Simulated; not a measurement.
# Ta2Ru: further runs on a relaxed guess, part 2 of 4

This session takes a relaxed cell of Ta2Ru and sets out to see whether it has a gap, which orbitals make up the states near it and how charge is shared, tighten the relaxation, test it by its phonons and see how the gap depends on the functional.

DFT PBE, scalar-relativistic, plane waves, PAW.

## 4. A stricter relaxation, on the response runs' mesh and smearing

The input, input.yaml:

```yaml
crystal:
  lattice:
    - [-1.6013297963, 1.6013297963, 4.8946605143]
    - [1.6013297963, -1.6013297963, 4.8946605143]
    - [1.6013297963, 1.6013297963, -4.8946605143]
  atoms:
    - { symbol: Ta, position: [0.6627604354, 0.6627604354, 0.0] }
    - { symbol: Ta, position: [0.3372395646, 0.3372395646, 0.0] }
    - { symbol: Ru, position: [0.0, 0.0, 0.0] }
basis:
  ecutwfc: 420
kpoints:
  mp_grid: { grid: [20, 20, 20] }
hamiltonian:
  xc: pbe
scf:
  occupations: { method: fermi_dirac, width: 0.15 }
output:
  forces: true
  stress: true
  eigenvalues: true
relax:
  adjacent_minimum: "off"
  f_tol: 0.001
  max_steps: 60
  cell: { stress_tol: 0.01 }
```

Started as:

```bash
dft run input.yaml --threads 1 --pin off --max-ram 2560MiB --backend cpu --events-out ev --progress --plain --runs-dir out
```

The log of the run:

```text
Warning: RAYON_NUM_THREADS=1 ignored (pool sized by the plan → 1); use --threads N
basis.fft_grid_basis auto: the FFT boxes are laid along the combinations [[1, 0, 1], [0, 1, 1], [0, 0, 1]] of the cell's own vectors, 3.203, 3.203 and 5.393 Å long. The dense box has 24×24×40 points. Along the cell's own vectors, as sized, it would have 40×40×40, 2.78 times as many. Of the 16 symmetry operations that the crystal satisfies within crystal.symmetry.tolerance (time reversal apart; of a slab, those that keep its plane) the dense box along the cell's own vectors carries 16, and the one as laid loses 12 of those. basis.fft_grid_basis: typed keeps the cell's own vectors: state it where this run's energies or levels are differenced outside the engine with another run's, or held beside a run that keeps those vectors.
band count auto-derived: 27 (N_el = 42.0; filled up to band 21; 26 by the electrons, moments and atoms)
[... 9 set-up lines as earlier in the session ...]
Crystal: 3 atoms, lattice volume = 50.205 Å³
Basis set: ecut = 420 eV, 965 PW (Γ), FFT grids on a1+a3, a2+a3, a3, exchange–correlation on 48×48×80 points (8 copies of the dense FFT grid, shifted against one another)
Bands: 27, of which v1, the nominal top of the filled ones, is band 21 counted from 1 (20 counted from 0)
[... 2 set-up lines as earlier in the session ...]
k-points: 641 of 8000
[... 8 set-up lines as earlier in the session ...]
SCF iter   1: F=—  HF=-25744.176396 eV  |F-HF|=—  |Δ(HF+E_count)|=         —  Δρ=1.23e-2  dr2=2.21e-1  ethr=1.77e-3  ⟨swp⟩=4.9  Hψ=65459  notcnv=0
preconditioner: auto → Kerker (q_TF=auto, 2.648 Å⁻¹)  [metal: Δε(μ)=0.001 eV  Ē_g=5.184 eV  σ=0.150 eV  W_gap=0.00  n_scr=12 (ndim 8)  ℏωp=22.2 eV  f_vac=0.000  D(μ)=2.29/eV (n_scr^D=24)]
SCF iter   2: F=—  HF=-25744.162106 eV  |F-HF|=—  |Δ(HF+E_count)|=   1.43e-2  Δρ=6.98e-3  dr2=8.47e-2  ethr=5.26e-4  ⟨swp⟩=1.0  Hψ=22435  notcnv=0
SCF iter   3: F=—  HF=-25744.150176 eV  |F-HF|=—  |Δ(HF+E_count)|=   1.19e-2  Δρ=1.13e-3  dr2=1.07e-3  ethr=2.02e-4  ⟨swp⟩=1.6  Hψ=19591  notcnv=0
SCF iter   4: F=—  HF=-25744.149871 eV  |F-HF|=—  |Δ(HF+E_count)|=   3.04e-4  Δρ=2.42e-4  dr2=3.72e-5  ethr=2.56e-6  ⟨swp⟩=2.0  Hψ=27360  notcnv=0
SCF iter   5: F=—  HF=-25744.149867 eV  |F-HF|=—  |Δ(HF+E_count)|=   4.20e-6  Δρ=9.97e-5  dr2=8.31e-6  ethr=8.85e-8  ⟨swp⟩=2.1  Hψ=24899  notcnv=0
SCF iter   6: F=-25744.149866 eV  HF=-25744.149866 eV  |F-HF|=4.46e-8  |Δ(HF+E_count)|=   6.97e-7  Δρ=1.36e-5  dr2=8.93e-8  ethr=2.38e-10  ⟨swp⟩=4.8  Hψ=75844  notcnv=0
SCF 1 converged in 6 iterations: F = -25744.149866 eV  dr2 = 8.93e-8
relax step   1: F+E_penalty+E_count = -25744.14986640 eV  Δ(F+E_penalty+E_count) = +0.000e0 eV  max|allowed force component| = 7.905e-2 eV/Å  Δτ_max = 0.0000 Å  P = +0.247 GPa  Ω = 50.205 Å³  (6 SCF iters, dr2 threshold 1.00e-7 eV, accepted)
Crystal: 3 atoms, lattice volume = 50.470 Å³
Basis set: ecut = 420 eV, 973 PW (Γ), FFT grids on a1+a3, a2+a3, a3, exchange–correlation on 48×48×80 points (8 copies of the dense FFT grid, shifted against one another)
Initial density: handed on by an earlier stage of this run
Initial wavefunctions: those handed on with the density
iter 1 solved again at ethr=1.08e-4 eV; its pass at ethr=3.10e-3 eV (dr2=4.55e-2 eV) is discarded
SCF iter   1: F=—  HF=-25744.151523 eV  |F-HF|=—  |Δ(HF+E_count)|=         —  Δρ=5.78e-3  dr2=4.57e-2  ethr=1.08e-4  ⟨swp⟩=1.0  Hψ=74668  notcnv=0
preconditioner: auto → Kerker (q_TF=auto, 2.646 Å⁻¹)  [metal: Δε(μ)=0.005 eV  Ē_g=5.131 eV  σ=0.150 eV  W_gap=0.01  n_scr=12 (ndim 8)  ℏωp=22.2 eV  f_vac=0.000  D(μ)=2.34/eV (n_scr^D=24)]
SCF iter   2: F=—  HF=-25744.148862 eV  |F-HF|=—  |Δ(HF+E_count)|=   2.66e-3  Δρ=2.77e-3  dr2=1.32e-2  ethr=1.08e-4  ⟨swp⟩=1.0  Hψ=17307  notcnv=0
SCF iter   3: F=—  HF=-25744.147543 eV  |F-HF|=—  |Δ(HF+E_count)|=   1.32e-3  Δρ=4.81e-4  dr2=3.76e-4  ethr=3.14e-5  ⟨swp⟩=1.0  Hψ=17307  notcnv=0
SCF iter   4: F=—  HF=-25744.147470 eV  |F-HF|=—  |Δ(HF+E_count)|=   7.30e-5  Δρ=8.59e-5  dr2=5.70e-6  ethr=8.96e-7  ⟨swp⟩=2.0  Hψ=24953  notcnv=0
SCF iter   5: F=—  HF=-25744.147470 eV  |F-HF|=—  |Δ(HF+E_count)|=   3.08e-7  Δρ=2.97e-5  dr2=6.56e-7  ethr=1.36e-8  ⟨swp⟩=2.0  Hψ=28533  notcnv=0
SCF iter   6: F=-25744.147470 eV  HF=-25744.147470 eV  |F-HF|=3.07e-9  |Δ(HF+E_count)|=   7.31e-8  Δρ=3.65e-6  dr2=6.88e-9  ethr=7.14e-10  ⟨swp⟩=5.2  Hψ=64480  notcnv=0
SCF 2 converged in 6 iterations: F = -25744.147470 eV  dr2 = 6.88e-9
relax step   2: F+E_penalty+E_count = -25744.14747004 eV  Δ(F+E_penalty+E_count) = +2.396e-3 eV  max|allowed force component| = 2.122e-1 eV/Å  Δτ_max = 0.0135 Å  P = -0.862 GPa  Ω = 50.470 Å³  energy of the carried Pulay correction = -1.071e-4 eV  (6 SCF iters, dr2 threshold 3.00e-7 eV, rejected (line search))
Crystal: 3 atoms, lattice volume = 50.251 Å³
iter 1 solved again at ethr=5.98e-5 eV; its pass at ethr=3.10e-3 eV (dr2=2.51e-2 eV) is discarded
SCF iter   1: F=—  HF=-25744.152523 eV  |F-HF|=—  |Δ(HF+E_count)|=         —  Δρ=4.30e-3  dr2=2.50e-2  ethr=5.98e-5  ⟨swp⟩=1.0  Hψ=67710  notcnv=0
preconditioner: auto → Kerker (q_TF=auto, 2.648 Å⁻¹)  [metal: Δε(μ)=0.000 eV  Ē_g=5.127 eV  σ=0.150 eV  W_gap=0.00  n_scr=12 (ndim 8)  ℏωp=22.2 eV  f_vac=0.000  D(μ)=2.24/eV (n_scr^D=24)]
SCF iter   2: F=—  HF=-25744.151045 eV  |F-HF|=—  |Δ(HF+E_count)|=   1.48e-3  Δρ=2.08e-3  dr2=7.34e-3  ethr=5.96e-5  ⟨swp⟩=1.0  Hψ=17307  notcnv=0
SCF iter   3: F=—  HF=-25744.150316 eV  |F-HF|=—  |Δ(HF+E_count)|=   7.29e-4  Δρ=3.53e-4  dr2=1.95e-4  ethr=1.75e-5  ⟨swp⟩=1.0  Hψ=17307  notcnv=0
SCF iter   4: F=—  HF=-25744.150279 eV  |F-HF|=—  |Δ(HF+E_count)|=   3.64e-5  Δρ=6.53e-5  dr2=2.63e-6  ethr=4.64e-7  ⟨swp⟩=2.0  Hψ=22871  notcnv=0
SCF iter   5: F=—  HF=-25744.150281 eV  |F-HF|=—  |Δ(HF+E_count)|=   1.69e-6  Δρ=2.40e-5  dr2=3.98e-7  ethr=6.25e-9  ⟨swp⟩=2.0  Hψ=30937  notcnv=0
SCF iter   6: F=—  HF=-25744.150281 eV  |F-HF|=—  |Δ(HF+E_count)|=   4.86e-8  Δρ=2.87e-6  dr2=5.26e-9  ethr=9.47e-10  ⟨swp⟩=2.0  Hψ=19126  notcnv=0
SCF iter   7: F=—  HF=-25744.150281 eV  |F-HF|=—  |Δ(HF+E_count)|=   1.16e-9  Δρ=6.03e-7  dr2=1.57e-10  ethr=1.25e-11  ⟨swp⟩=2.0  Hψ=24515  notcnv=0
SCF iter   8: F=—  HF=-25744.150281 eV  |F-HF|=—  |Δ(HF+E_count)|=  3.64e-11  Δρ=9.72e-8  dr2=4.51e-12  ethr=1.00e-12  ⟨swp⟩=1.9  Hψ=19340  notcnv=0
SCF iter   9: F=-25744.150281 eV  HF=-25744.150281 eV  |F-HF|=0.00e0  |Δ(HF+E_count)|=  7.28e-12  Δρ=1.72e-8  dr2=9.35e-14  ethr=1.00e-12  ⟨swp⟩=5.3  Hψ=67755  notcnv=0
SCF 3 converged in 9 iterations: F = -25744.150281 eV  dr2 = 9.35e-14
relax step   3: F+E_penalty+E_count = -25744.15028083 eV  Δ(F+E_penalty+E_count) = -4.144e-4 eV  max|allowed force component| = 1.482e-3 eV/Å  Δτ_max = 0.0037 Å  P = +0.074 GPa  Ω = 50.251 Å³  energy of the carried Pulay correction = -1.893e-5 eV  (9 SCF iters, accepted)
Crystal: 3 atoms, lattice volume = 50.277 Å³
iter 1 solved again at ethr=1.29e-7 eV; its pass at ethr=3.10e-3 eV (dr2=5.41e-5 eV) is discarded
SCF iter   1: F=—  HF=-25744.150285 eV  |F-HF|=—  |Δ(HF+E_count)|=         —  Δρ=2.37e-4  dr2=5.22e-5  ethr=1.29e-7  ⟨swp⟩=2.2  Hψ=81389  notcnv=0
preconditioner: auto → Kerker (q_TF=auto, 2.648 Å⁻¹)  [metal: Δε(μ)=0.003 eV  Ē_g=5.136 eV  σ=0.150 eV  W_gap=0.01  n_scr=12 (ndim 8)  ℏωp=22.2 eV  f_vac=0.000  D(μ)=2.26/eV (n_scr^D=24)]
SCF iter   2: F=—  HF=-25744.150285 eV  |F-HF|=—  |Δ(HF+E_count)|=   2.73e-7  Δρ=1.13e-4  dr2=1.30e-5  ethr=1.24e-7  ⟨swp⟩=1.0  Hψ=17307  notcnv=0
SCF iter   3: F=—  HF=-25744.150282 eV  |F-HF|=—  |Δ(HF+E_count)|=   2.35e-6  Δρ=1.95e-5  dr2=3.78e-7  ethr=3.11e-8  ⟨swp⟩=1.4  Hψ=17558  notcnv=0
iter 4 did not close the SCF: its close was put off for the readings that it lacked (scf_convergence_deferred on its scf_iter line)
SCF iter   4: F=-25744.150282 eV  HF=-25744.150282 eV  |F-HF|=1.21e-8  |Δ(HF+E_count)|=   6.99e-8  Δρ=4.03e-6  dr2=1.58e-8  ethr=9.00e-10  ⟨swp⟩=1.4  Hψ=17948  notcnv=0
iter 5 did not close the SCF: its close was put off for the readings that it lacked (scf_convergence_deferred on its scf_iter line)
SCF iter   5: F=-25744.150282 eV  HF=-25744.150282 eV  |F-HF|=6.22e-10  |Δ(HF+E_count)|=   3.44e-9  Δρ=1.31e-6  dr2=9.33e-10  ethr=3.77e-11  ⟨swp⟩=2.0  Hψ=28191  notcnv=0
SCF iter   6: F=-25744.150282 eV  HF=-25744.150282 eV  |F-HF|=2.55e-11  |Δ(HF+E_count)|=  9.82e-11  Δρ=1.87e-7  dr2=3.05e-11  ethr=2.22e-12  ⟨swp⟩=1.5  Hψ=48953  notcnv=0
SCF 4 converged in 6 iterations: F = -25744.150282 eV  dr2 = 3.05e-11
relax step   4: F+E_penalty+E_count = -25744.15028220 eV  Δ(F+E_penalty+E_count) = -1.370e-6 eV  max|allowed force component| = 4.536e-3 eV/Å  Δτ_max = 0.0001 Å  P = -0.056 GPa  Ω = 50.277 Å³  energy of the carried Pulay correction = -2.930e-5 eV  (6 SCF iters, dr2 threshold 3.77e-8 eV, accepted)
Crystal: 3 atoms, lattice volume = 50.262 Å³
iter 1 solved again at ethr=6.15e-8 eV; its pass at ethr=3.10e-3 eV (dr2=2.58e-5 eV) is discarded
SCF iter   1: F=—  HF=-25744.150294 eV  |F-HF|=—  |Δ(HF+E_count)|=         —  Δρ=1.46e-4  dr2=2.57e-5  ethr=6.15e-8  ⟨swp⟩=2.6  Hψ=83136  notcnv=0
preconditioner: auto → Kerker (q_TF=auto, 2.648 Å⁻¹)  [metal: Δε(μ)=0.005 eV  Ē_g=5.137 eV  σ=0.150 eV  W_gap=0.01  n_scr=12 (ndim 8)  ℏωp=22.2 eV  f_vac=0.000  D(μ)=2.26/eV (n_scr^D=24)]
SCF iter   2: F=—  HF=-25744.150295 eV  |F-HF|=—  |Δ(HF+E_count)|=   1.24e-6  Δρ=6.64e-5  dr2=6.53e-6  ethr=6.11e-8  ⟨swp⟩=1.0  Hψ=17307  notcnv=0
SCF iter   3: F=—  HF=-25744.150293 eV  |F-HF|=—  |Δ(HF+E_count)|=   2.59e-6  Δρ=1.22e-5  dr2=2.27e-7  ethr=1.55e-8  ⟨swp⟩=1.0  Hψ=17307  notcnv=0
iter 4 did not close the SCF: its close was put off for the readings that it lacked (scf_convergence_deferred on its scf_iter line)
SCF iter   4: F=-25744.150293 eV  HF=-25744.150293 eV  |F-HF|=2.87e-9  |Δ(HF+E_count)|=   3.99e-8  Δρ=2.62e-6  dr2=4.40e-9  ethr=5.40e-10  ⟨swp⟩=1.1  Hψ=17446  notcnv=0
iter 5 did not close the SCF: its close was put off for the readings that it lacked (scf_convergence_deferred on its scf_iter line)
SCF iter   5: F=-25744.150293 eV  HF=-25744.150293 eV  |F-HF|=5.82e-11  |Δ(HF+E_count)|=   1.28e-9  Δρ=5.40e-7  dr2=1.42e-10  ethr=1.05e-11  ⟨swp⟩=2.0  Hψ=30756  notcnv=0
SCF iter   6: F=-25744.150293 eV  HF=-25744.150293 eV  |F-HF|=0.00e0  |Δ(HF+E_count)|=  2.91e-11  Δρ=1.07e-7  dr2=7.21e-12  ethr=1.00e-12  ⟨swp⟩=2.0  Hψ=42848  notcnv=0
SCF 5 converged in 6 iterations: F = -25744.150293 eV  dr2 = 7.21e-12
relax step   5: F+E_penalty+E_count = -25744.15029286 eV  Δ(F+E_penalty+E_count) = -1.066e-5 eV  max|allowed force component| = 1.529e-3 eV/Å  Δτ_max = 0.0001 Å  P = +0.018 GPa  Ω = 50.262 Å³  energy of the carried Pulay correction = -2.308e-5 eV  (6 SCF iters, dr2 threshold 1.45e-8 eV, accepted)
Crystal: 3 atoms, lattice volume = 50.265 Å³
iter 1 solved again at ethr=1.09e-9 eV; its pass at ethr=3.10e-3 eV (dr2=4.58e-7 eV) is discarded
SCF iter   1: F=—  HF=-25744.150291 eV  |F-HF|=—  |Δ(HF+E_count)|=         —  Δρ=2.15e-5  dr2=4.41e-7  ethr=1.09e-9  ⟨swp⟩=2.0  Hψ=82861  notcnv=0
preconditioner: auto → Kerker (q_TF=auto, 2.648 Å⁻¹)  [metal: Δε(μ)=0.004 eV  Ē_g=5.137 eV  σ=0.150 eV  W_gap=0.01  n_scr=12 (ndim 8)  ℏωp=22.2 eV  f_vac=0.000  D(μ)=2.26/eV (n_scr^D=24)]
SCF iter   2: F=—  HF=-25744.150292 eV  |F-HF|=—  |Δ(HF+E_count)|=   8.53e-7  Δρ=9.95e-6  dr2=9.68e-8  ethr=1.05e-9  ⟨swp⟩=1.0  Hψ=17307  notcnv=0
SCF iter   3: F=—  HF=-25744.150292 eV  |F-HF|=—  |Δ(HF+E_count)|=   9.13e-9  Δρ=1.82e-6  dr2=2.51e-9  ethr=2.30e-10  ⟨swp⟩=1.0  Hψ=17307  notcnv=0
iter 4 did not close the SCF: its close was put off for the readings that it lacked (scf_convergence_deferred on its scf_iter line)
SCF iter   4: F=-25744.150292 eV  HF=-25744.150292 eV  |F-HF|=3.64e-11  |Δ(HF+E_count)|=  3.57e-10  Δρ=3.11e-7  dr2=3.75e-11  ethr=5.98e-12  ⟨swp⟩=1.2  Hψ=17425  notcnv=0
iter 5 did not close the SCF: its close was put off for the readings that it lacked (scf_convergence_deferred on its scf_iter line)
SCF iter   5: F=-25744.150292 eV  HF=-25744.150292 eV  |F-HF|=7.28e-12  |Δ(HF+E_count)|=  1.46e-11  Δρ=6.41e-8  dr2=1.55e-12  ethr=1.00e-12  ⟨swp⟩=1.2  Hψ=17486  notcnv=0
iter 6 did not close the SCF: its close was put off for the readings that it lacked (scf_convergence_deferred on its scf_iter line)
SCF iter   6: F=-25744.150292 eV  HF=-25744.150292 eV  |F-HF|=0.00e0  |Δ(HF+E_count)|=    0.00e0  Δρ=1.86e-8  dr2=2.07e-13  ethr=1.00e-12  ⟨swp⟩=1.0  Hψ=17307  notcnv=0
iter 7 did not close the SCF: its close was put off for the readings that it lacked (scf_convergence_deferred on its scf_iter line)
SCF iter   7: F=-25744.150292 eV  HF=-25744.150292 eV  |F-HF|=3.64e-12  |Δ(HF+E_count)|=  3.64e-12  Δρ=1.11e-8  dr2=2.28e-14  ethr=1.00e-12  ⟨swp⟩=1.0  Hψ=17307  notcnv=0
SCF iter   8: F=-25744.150292 eV  HF=-25744.150292 eV  |F-HF|=0.00e0  |Δ(HF+E_count)|=  1.09e-11  Δρ=3.13e-9  dr2=4.01e-15  ethr=1.00e-12  ⟨swp⟩=2.0  Hψ=41826  notcnv=0
SCF 6 converged in 8 iterations: F = -25744.150292 eV  dr2 = 4.01e-15
relax step   6: F+E_penalty+E_count = -25744.15029177 eV  Δ(F+E_penalty+E_count) = +1.091e-6 eV  max|allowed force component| = 1.604e-4 eV/Å  Δτ_max = 0.0000 Å  P = +0.001 GPa  Ω = 50.265 Å³  energy of the carried Pulay correction = -2.455e-5 eV  (8 SCF iters, dr2 threshold 1.69e-9 eV, accepted)
Initial wavefunctions: pseudopotential atomic-orbital guess (no wavefunctions were taken with the density)
iter 1 solved again at ethr=3.40e-8 eV; its pass at ethr=3.10e-3 eV (dr2=1.43e-5 eV) is discarded
SCF iter   1: F=—  HF=-25744.150315 eV  |F-HF|=—  |Δ(HF+E_count)|=         —  Δρ=5.52e-6  dr2=2.98e-9  ethr=3.40e-8  ⟨swp⟩=3.8  Hψ=116411  notcnv=0
SCF iter   2: F=—  HF=-25744.150316 eV  |F-HF|=—  |Δ(HF+E_count)|=   8.36e-7  Δρ=2.85e-6  dr2=8.71e-10  ethr=7.10e-12  ⟨swp⟩=3.0  Hψ=41151  notcnv=0
SCF iter   3: F=—  HF=-25744.150316 eV  |F-HF|=—  |Δ(HF+E_count)|=  4.33e-10  Δρ=1.08e-6  dr2=9.86e-11  ethr=2.07e-12  ⟨swp⟩=1.2  Hψ=19547  notcnv=0
SCF iter   4: F=—  HF=-25744.150316 eV  |F-HF|=—  |Δ(HF+E_count)|=  1.06e-10  Δρ=1.05e-7  dr2=2.08e-12  ethr=1.00e-12  ⟨swp⟩=1.0  Hψ=17307  notcnv=0
iter 5 did not close the SCF: its close was put off for the readings that it lacked (scf_convergence_deferred on its scf_iter line)
SCF iter   5: F=-25744.150316 eV  HF=-25744.150316 eV  |F-HF|=1.09e-11  |Δ(HF+E_count)|=  1.46e-11  Δρ=1.75e-8  dr2=2.65e-13  ethr=1.00e-12  ⟨swp⟩=1.0  Hψ=17307  notcnv=0
iter 6 did not close the SCF: its close was put off for the readings that it lacked (scf_convergence_deferred on its scf_iter line)
SCF iter   6: F=-25744.150316 eV  HF=-25744.150316 eV  |F-HF|=7.28e-12  |Δ(HF+E_count)|=  3.64e-12  Δρ=8.01e-9  dr2=6.06e-14  ethr=1.00e-12  ⟨swp⟩=1.0  Hψ=17307  notcnv=0
iter 7 did not close the SCF: its close was put off for the readings that it lacked (scf_convergence_deferred on its scf_iter line)
SCF iter   7: F=-25744.150316 eV  HF=-25744.150316 eV  |F-HF|=0.00e0  |Δ(HF+E_count)|=  3.64e-12  Δρ=3.51e-9  dr2=1.05e-14  ethr=1.00e-12  ⟨swp⟩=1.0  Hψ=17307  notcnv=0
iter 8 did not close the SCF: its close was put off for the readings that it lacked (scf_convergence_deferred on its scf_iter line)
SCF iter   8: F=-25744.150316 eV  HF=-25744.150316 eV  |F-HF|=7.28e-12  |Δ(HF+E_count)|=  7.28e-12  Δρ=1.25e-9  dr2=1.30e-15  ethr=1.00e-12  ⟨swp⟩=1.0  Hψ=17307  notcnv=0
SCF iter   9: F=-25744.150316 eV  HF=-25744.150316 eV  |F-HF|=3.64e-12  |Δ(HF+E_count)|=  7.28e-12  Δρ=1.71e-10  dr2=4.17e-18  ethr=1.00e-12  ⟨swp⟩=2.0  Hψ=46267  notcnv=0
SCF 7 converged in 9 iterations: F = -25744.150316 eV  dr2 = 4.17e-18
relax step   7: F+E_penalty+E_count = -25744.15031622 eV  Δ(F+E_penalty+E_count) = -2.445e-5 eV  max|allowed force component| = 1.608e-4 eV/Å  Δτ_max = 0.0000 Å  P = +0.001 GPa  Ω = 50.265 Å³  stress off target by 2.76e-3 GPa  SCF on the basis re-selected at this cell (its energy is not comparable with the rows above)  (9 SCF iters)
basis re-selected at this cell: Δ(F+E_penalty+E_count) = -2.445e-5 eV, ΔP = +0.000 GPa vs the last step (what re-selecting the basis moved, of the pressure what is left beyond the Pulay correction that the steps carried, after the strain that the cell walked since its last selection, with what the two solves' SCF thresholds leave and, on support functions, any second-order correction that the steps lacked; it is no measure of the basis error at this ecutwfc). This SCF's stress stands 2.76e-3 GPa from its target on what of the cell is left free (relax.cell.stress_tol is 1.00e-2 GPa) and its largest allowed force component is 1.61e-4 eV/Å (relax.f_tol is 1.00e-3 eV/Å): within both
SCF converged after 9 iterations
Free energy (F): -25744.150316 eV
Harris-Foulkes:  -25744.150316 eV  (|F-HF|=3.64e-12)
Internal energy: -25743.981448 eV  (E = F + TS)
E sigma→0 (E₀):  -25744.065882 eV
Entropy (-TS):   -0.168868 eV (-56.289 meV/atom)
Fermi energy:    20.383300 eV
--- Per-component energies (eV) ---
  E_band       = -293.067190
  E_kinetic    = 1244.842244
  E_local      = -2557.745566  (includes V_loc(G=0)·N_el)
  E_nonlocal   = 371.536535
  E_hartree    = 871.466096
  E_xc         = -627.438485
  E_vxc        = -647.212590  (∫ρ·V_xc dr)
  E_paw        = -20253.795998  (= ΣΔE_a)
  E_vpaw       = -447.420124  (= ΣTr[D̂ρ^β])
  E_aug_tail   = 0.000119  (compensation charges beyond the density's cutoff)
  E_ewald      = -4792.846392
  E_smearing   = -0.168868  (= −TS)
  E_closure    = 0.000000  (closes the sum)
  Σ components = -25744.150316   (vs F -25744.150316, Δ=0.00e0)
--- Forces (eV/Å), atoms counted from 1 ---
  atom   1  Ta    -0.00000000     0.00000000     0.00016076
  atom   2  Ta    -0.00000000     0.00000000    -0.00016076
  atom   3  Ru    -0.00000000    -0.00000000     0.00000000
  max |Σ_I F_I| component: 3.47e-18 eV/Å
--- Stress (GPa, compression-positive) ---
        0.000685       0.000000       0.000000
        0.000000       0.000685      -0.000000
        0.000000      -0.000000       0.002761
  P = ⅓ Tr σ = 0.0014 GPa (0.014 kbar)
--- Band table (eV; the first three rows and the last of 641) ---
  k-point 0: bands = ["-52.6921", "-47.7137", "-47.6009", "-22.6930", "-22.6645", "-22.6645", "-14.5563", "-14.2367", "-14.2367", "-13.9071", "-13.8390", "-13.8390", "11.7971", "15.8045", "15.9956", "16.3602", "16.9846", "18.2647", "18.2647", "18.4761", "21.3323", "21.3323", "21.9304", "22.1305", "22.2376", "22.2376", "22.7948"]
  k-point 1: bands = ["-52.6918", "-47.7119", "-47.6016", "-22.6929", "-22.6667", "-22.6666", "-14.5541", "-14.2453", "-14.2427", "-13.8993", "-13.8532", "-13.8427", "11.9098", "15.8468", "16.0442", "16.4042", "17.0028", "18.2662", "18.2990", "18.4262", "21.0847", "21.3010", "21.3492", "22.0317", "22.0338", "22.3779", "23.1297"]
  k-point 2: bands = ["-52.6908", "-47.7066", "-47.6038", "-22.6924", "-22.6732", "-22.6725", "-14.5490", "-14.2703", "-14.2572", "-13.8928", "-13.8799", "-13.8537", "12.2380", "15.9735", "16.1845", "16.5171", "17.0545", "18.2578", "18.2605", "18.3542", "20.3447", "20.6799", "21.4211", "21.9221", "21.9264", "22.6070", "23.0471"]
  k-point 640: bands = ["-52.6920", "-47.7092", "-47.6057", "-22.6901", "-22.6648", "-22.6648", "-14.4017", "-14.2373", "-14.2373", "-14.0777", "-13.8369", "-13.8369", "13.7199", "14.1477", "15.0654", "15.0801", "18.1431", "18.1431", "18.6675", "19.0916", "20.1451", "20.1451", "20.3459", "21.6057", "21.8830", "24.6118", "25.3346"]
--- Relaxed structure (6 steps of the walk, 5 accepted, 1 SCFs on fresh bases) ---
  F+E_penalty+E_count = -25744.15031622 eV   max|allowed force component| = 1.608e-4 eV/Å   (the final SCF, on the basis selected at the relaxed cell)
  cell:  # Å, volume = 50.2654 Å³
    - [-1.6004345263105697, 1.6004345263105697, 4.906062854005809]
    - [1.6004345263105697, -1.6004345263105697, 4.906062854005809]
    - [1.6004345263105697, 1.6004345263105697, -4.906062854005809]
  atoms:
    - { symbol: Ta, position: [0.6623821497260095, 0.6623821497260095, -2.5502879405346604e-34] }
    - { symbol: Ta, position: [0.33761785027399044, 0.33761785027399044, -9.61794126230861e-35] }
    - { symbol: Ru, position: [1.4997878173757503e-20, 1.4997878173757404e-20, -1.277875782140305e-34] }
```

Wall time 3.8 min (1 thread of AMD EPYC 7R43 (Zen 3), shared host); peak memory 0.96 GiB.

The steps of the relaxation:

| step | energy from step 1 (eV/cell) | largest force component (eV/Å) | pressure (GPa) | volume (Å³) |
| --- | --- | --- | --- | --- |
| 1 | 0.0000 | 0.0791 | 0.25 | 50.20 |
| 2 | 0.0024 | 0.2122 | -0.86 | 50.47 |
| 3 | -0.0004 | 0.0015 | 0.07 | 50.25 |
| 4 | -0.0004 | 0.0045 | -0.06 | 50.28 |
| 5 | -0.0004 | 0.0015 | 0.02 | 50.26 |
| 6 | -0.0004 | 0.0002 | 0.00 | 50.27 |
| 7 | -0.0004 | 0.0002 | 0.00 | 50.27 |

Step 1 is the start. Step 7 repeats the geometry before it on a plane-wave basis chosen anew for that cell, so its energy need not be comparable with the rows above. Step 2 was tried and not accepted.

Lengths and angles in the start's conventional setting:

|  | before | after | change |
| --- | --- | --- | --- |
| a (Å) | 3.203 | 3.201 | -0.1 % |
| b (Å) | 3.203 | 3.201 | -0.1 % |
| c (Å) | 9.789 | 9.812 | +0.2 % |
| volume (Å³/atom) | 16.73 | 16.76 | +0.1 % |
| shortest distance (Å) | 2.769 | 2.768 | 0.0 % |
| space group (0.01 Å) | I4/mmm | I4/mmm | same |

Forces and stress were held to the start's 16 operations: a distortion of lower symmetry was not tested.

(Part 2 of 4 ends here.)
